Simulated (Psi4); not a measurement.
# GeF4 (tetrafluorogermane): HF/STO-3G

Aim: the energy change on altering one bond length of GeF4 (tetrafluorogermane) at HF/STO-3G, from 2 runs. 

Program for the calculation: Psi4 1.11.

9 further runs of the same task are left out: 8 that didn't finish, 1 set aside as unsound or not needed.

## Step 1: Starting point

GeF4: 5 atoms, total charge 0, spin state singlet. As SMILES, `[F][Ge]([F])([F])[F]`. The shape is that of a PBE0-D4/def2-TZVP optimisation.

Bond lengths: F1–Ge2 1.691 Å, Ge2–F3 1.691 Å, Ge2–F4 1.692 Å, Ge2–F5 1.691 Å. Angles: F1–Ge2–F3 109.5°, F1–Ge2–F4 109.5°, F1–Ge2–F5 109.5°, F3–Ge2–F4 109.5°, F3–Ge2–F5 109.5°, F4–Ge2–F5 109.5°.

## Step 2: The energy at HF/STO-3G

The input, calc.py:

```python
import psi4

psi4.set_memory(2200000000)
psi4.set_num_threads(1)
psi4.core.set_output_file('psi4.out', False)

geom = psi4.geometry("""
0 1
F     -0.454480     0.095450     1.626500
Ge     0.000000     0.000000     0.000000
F      1.278170    -1.095570    -0.164850
F     -1.316060    -0.525960    -0.923330
F      0.492370     1.526090    -0.538320
symmetry c1
""")

psi4.set_options(dict(basis='STO-3G', puream=True, e_convergence=1e-09, d_convergence=1e-08, scf_type='pk'))

result, w = psi4.energy('hf', return_wfn=True)
psi4.oeprop(w, 'LOWDIN_CHARGES', 'DIPOLE', 'WIBERG_LOWDIN_INDICES', title='HF')
print(f'hf energy: {result:.10f} Eh')
```

On the command line:

```bash
$ python calc.py
```

psi4.out:

```text
[...]
  Running in c1 symmetry.
[...]
  Nuclear repulsion =  453.504144493716979
[...]
  Multiplicity = 1
[...]
  Nalpha       = 34
  Nbeta        = 34
[...]
    Number of basis functions: 38
[...]
   @RHF iter   1: -2443.86516778125861   -3.55065e+00   1.29421e-02 DIIS/ADIIS
[...]
   @RHF iter   8: -2443.95548287163365   -3.27418e-11   6.11209e-09 DIIS
[...]
    Orbital Energies [Eh]
    ---------------------
    Doubly Occupied:
       1A   -400.679271     2A    -50.520211     3A    -45.584393
       4A    -45.584393     5A    -45.584393     6A    -25.853997
       7A    -25.853783     8A    -25.853783     9A    -25.853783
      10A     -6.610004    11A     -4.651724    12A     -4.651723
      13A     -4.651723    14A     -1.481282    15A     -1.452220
      16A     -1.452219    17A     -1.452218    18A     -0.791545
      19A     -0.791545    20A     -0.791545    21A     -0.791102
      22A     -0.791102    23A     -0.636449    24A     -0.545934
      25A     -0.545933    26A     -0.545932    27A     -0.459160
      28A     -0.459158    29A     -0.453901    30A     -0.453901
      31A     -0.453900    32A     -0.413923    33A     -0.413922
      34A     -0.413919
[...]
  @RHF Final Energy: -2443.95548287163365
   => Energetics <=
    Nuclear Repulsion Energy =            453.5041444937169786
    One-Electron Energy =               -4339.8712668346370265
    Two-Electron Energy =                1442.4116394692864560
    Total Energy =                      -2443.9554828716336488
[...]
 Multipole Moments:
 ------------------------------------------------------------------------------------
     Multipole            Electronic (a.u.)      Nuclear  (a.u.)        Total (a.u.)
 ------------------------------------------------------------------------------------
 L = 1.  Multiply by 2.5417464519 to convert [e a0] to [Debye]
 Dipole X            :         -0.0000013            0.0000000           -0.0000013
 Dipole Y            :         -0.0000167            0.0000072           -0.0000094
 Dipole Z            :         -0.0000012            0.0000000           -0.0000012
 Magnitude           :                                                    0.0000096
[...]
```

On the terminal:

```text
hf energy: -2443.9554828716 Eh
```

Run time: 4.5 s. Hardware: 1 thread of AMD EPYC 7R43 (Zen 3), shared host; peak memory 0.19 GiB.

## Step 3: The distorted shape at the same level

The input, job.in:

```
memory 2200 MB

molecule {
  0 1
  F     -1.22111835     0.49089416     3.12036302
  Ge    -0.36227562     0.31051980     0.04672348
  F      2.41539124    -2.07032725    -0.31152135
  F     -2.84926858    -0.68340056    -1.69811734
  F      0.56816884     3.19441194    -0.97055389
  units au
  symmetry c1
}

set reference rhf
set puream true
set e_convergence 1e-09
set d_convergence 1e-08
set scf_type pk

e_tot, wfn = energy("hf/STO-3G", return_wfn=True)
oeprop(wfn, "DIPOLE", "QUADRUPOLE", "MAYER_INDICES")
print_variables()
```

On the command line:

```bash
$ psi4 -i job.in -o job.out -n 1
```

job.out:

```text
[...]
  Running in c1 symmetry.
[...]
  Nuclear repulsion =  438.452774640062330
[...]
  Multiplicity = 1
[...]
  Nalpha       = 34
  Nbeta        = 34
[...]
    Number of basis functions: 38
[...]
   @RHF iter   1: -2443.82658233680786   -3.83998e+00   1.29334e-02 DIIS/ADIIS
[...]
   @RHF iter  10: -2443.92125206491437   -8.18545e-12   2.47189e-09 DIIS
[...]
    Orbital Energies [Eh]
    ---------------------
    Doubly Occupied:
       1A   -400.669639     2A    -50.510716     3A    -45.575325
       4A    -45.574673     5A    -45.574673     6A    -25.863459
       7A    -25.863298     8A    -25.863297     9A    -25.845228
      10A     -6.602041    11A     -4.643960    12A     -4.643960
      13A     -4.642929    14A     -1.479568    15A     -1.456892
      16A     -1.456890    17A     -1.400685    18A     -0.783415
      19A     -0.783415    20A     -0.781713    21A     -0.781713
      22A     -0.781688    23A     -0.633694    24A     -0.537927
      25A     -0.536110    26A     -0.536108    27A     -0.462407
      28A     -0.462405    29A     -0.459348    30A     -0.441321
      31A     -0.441321    32A     -0.418711    33A     -0.418709
      34A     -0.378435
[...]
  @RHF Final Energy: -2443.92125206491437
   => Energetics <=
    Nuclear Repulsion Energy =            438.4527746400623300
    One-Electron Energy =               -4310.1367161286852934
    Two-Electron Energy =                1427.7626894237089346
    Total Energy =                      -2443.9212520649143698
[...]
 Multipole Moments:
 ------------------------------------------------------------------------------------
     Multipole            Electronic (a.u.)      Nuclear  (a.u.)        Total (a.u.)
 ------------------------------------------------------------------------------------
 L = 1.  Multiply by 2.5417464519 to convert [e a0] to [Debye]
 Dipole X            :         -0.2220373            0.1385687           -0.0834686
 Dipole Y            :          0.1902944           -0.1187651            0.0715292
 Dipole Z            :          0.0286383           -0.0178715            0.0107668
 Magnitude           :                                                    0.1104507
 L = 2.  Multiply by 1.3450342976 to convert [e a0^2] to [Debye ang]
 Quadrupole XX       :       -164.5444372          139.3790921          -25.1653451
 Quadrupole XY       :         14.5691890          -14.3826990            0.1864899
[...]
```

Run time: 5.1 s. Hardware: 1 thread of AMD EPYC 7R43 (Zen 3), shared host; peak memory 0.2 GiB.

## Step 4: What came out

At HF/STO-3G:

| quantity | value |
| --- | --- |
| first shape: total energy | -2443.95548 Eh |
| first shape: dipole moment | 0.00 D |
| first shape: HOMO energy | -11.26 eV |
| first shape: LUMO energy | 9.53 eV |
| first shape: HOMO–LUMO gap | 20.79 eV |
| distorted shape: total energy | -2443.92125 Eh |
| distorted shape: dipole moment | 0.28 D |
| distorted shape: HOMO energy | -10.30 eV |
| distorted shape: LUMO energy | 7.99 eV |
| distorted shape: HOMO–LUMO gap | 18.28 eV |
| energy change with the Ge2–F3 bond stretched from 1.691 to 1.945 Å | 0.931 eV |

**Reading.** With the Ge2–F3 bond stretched from 1.691 to 1.945 Å the energy rises by 0.93 eV (89.9 kJ/mol). The first shape isn't relaxed at this level, so the change isn't measured from a minimum. The minimal basis adds a large error of its own.
